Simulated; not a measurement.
# K2MnAlC6N6: the cost of one run

Program: an electronic-structure code. Level of theory: DFT PBE, scalar-relativistic, plane waves, PAW, unless a step names another level. These are calculated values, not measurements.

## Step 1: The structure to begin with

Symmetry: Fm-3m, No. 225, cubic system. The conventional cell has a = 10.088 Å, b = 10.088 Å, c = 10.088 Å, α = 90.00°, β = 90.00°, γ = 90.00°. K (site symmetry -43m) is surrounded by 12 N at 3.61 Å and 12 C at 3.62 Å. Mn (site symmetry m-3m) is surrounded by 6 C at 1.89 Å. Al (site symmetry m-3m) is surrounded by 6 N at 1.97 Å. C (site symmetry 4mm) has 1 N at 1.18 Å and 1 Mn at 1.89 Å in its first shell of neighbours. N (site symmetry 4mm) has 1 C at 1.18 Å and 1 Al at 1.97 Å in its first shell of neighbours.

As a file:

```
CELL_PARAMETERS angstrom
0.00000 5.04413 5.04413
5.04413 0.00000 5.04413
5.04413 5.04413 0.00000
ATOMIC_POSITIONS crystal
K 0.25000 0.25000 0.25000
K 0.75000 0.75000 0.75000
Mn 0.00000 0.00000 0.00000
Al 0.50000 0.50000 0.50000
C 0.81256 0.18744 0.18744
C 0.18744 0.81256 0.18744
C 0.18744 0.18744 0.81256
C 0.18744 0.81256 0.81256
C 0.81256 0.18744 0.81256
C 0.81256 0.81256 0.18744
N 0.69515 0.30485 0.30485
N 0.30485 0.69515 0.30485
N 0.30485 0.30485 0.69515
N 0.30485 0.69515 0.69515
N 0.69515 0.30485 0.69515
N 0.69515 0.69515 0.30485
```

The cell was relaxed beforehand at this level, from a generated guess; it is a trial structure. At a tolerance of 0.02 Å it has space group Fm-3m (No. 225); it has 16.04 Å³/atom, an uncorrected energy of -0.28 eV/atom over the elements and, on its mesh, gap 2.85 eV.

## Step 2: Band edges anywhere in the zone

Input file input.yaml:

```yaml
crystal:
  lattice:
    - [0.0, 5.0441321156, 5.0441321156]
    - [5.0441321156, 0.0, 5.0441321156]
    - [5.0441321156, 5.0441321156, 0.0]
  atoms:
    - { symbol: K, position: [0.25, 0.25, 0.25] }
    - { symbol: K, position: [0.75, 0.75, 0.75] }
    - { symbol: Mn, position: [0.0, 0.0, 0.0] }
    - { symbol: Al, position: [0.5, 0.5, 0.5] }
    - { symbol: C, position: [0.8125619426, 0.1874380574, 0.1874380574] }
    - { symbol: C, position: [0.1874380574, 0.8125619426, 0.1874380574] }
    - { symbol: C, position: [0.1874380574, 0.1874380574, 0.8125619426] }
    - { symbol: C, position: [0.1874380574, 0.8125619426, 0.8125619426] }
    - { symbol: C, position: [0.8125619426, 0.1874380574, 0.8125619426] }
    - { symbol: C, position: [0.8125619426, 0.8125619426, 0.1874380574] }
    - { symbol: "N", position: [0.6951520909, 0.3048479091, 0.3048479091] }
    - { symbol: "N", position: [0.3048479091, 0.6951520909, 0.3048479091] }
    - { symbol: "N", position: [0.3048479091, 0.3048479091, 0.6951520909] }
    - { symbol: "N", position: [0.3048479091, 0.6951520909, 0.6951520909] }
    - { symbol: "N", position: [0.6951520909, 0.3048479091, 0.6951520909] }
    - { symbol: "N", position: [0.6951520909, 0.6951520909, 0.3048479091] }
basis:
  ecutwfc: 420
kpoints:
  mp_grid: { grid: [4, 4, 4] }
  band_path: { path: [VBM, CBM], npoints: 2 }
hamiltonian:
  xc: pbe
scf:
  occupations: { method: gaussian, width: 0.02 }
output:
  forces: false
  stress: false
  eigenvalues: true
checkpoint:
  read: start.run
  write: ck
  compress: false
  write_wavefunctions: false
  write_every: 100000
```

On the command line:

```sh
$ dft run input.yaml --threads 1 --pin off --max-ram 2560MiB --backend cpu --events-out ev --progress --plain --runs-dir out
```

What time and memory should one allow on 1 thread of Intel Xeon Platinum 8488C (Sapphire Rapids), shared host?

About 29 s, with a peak of 0.57 GiB.
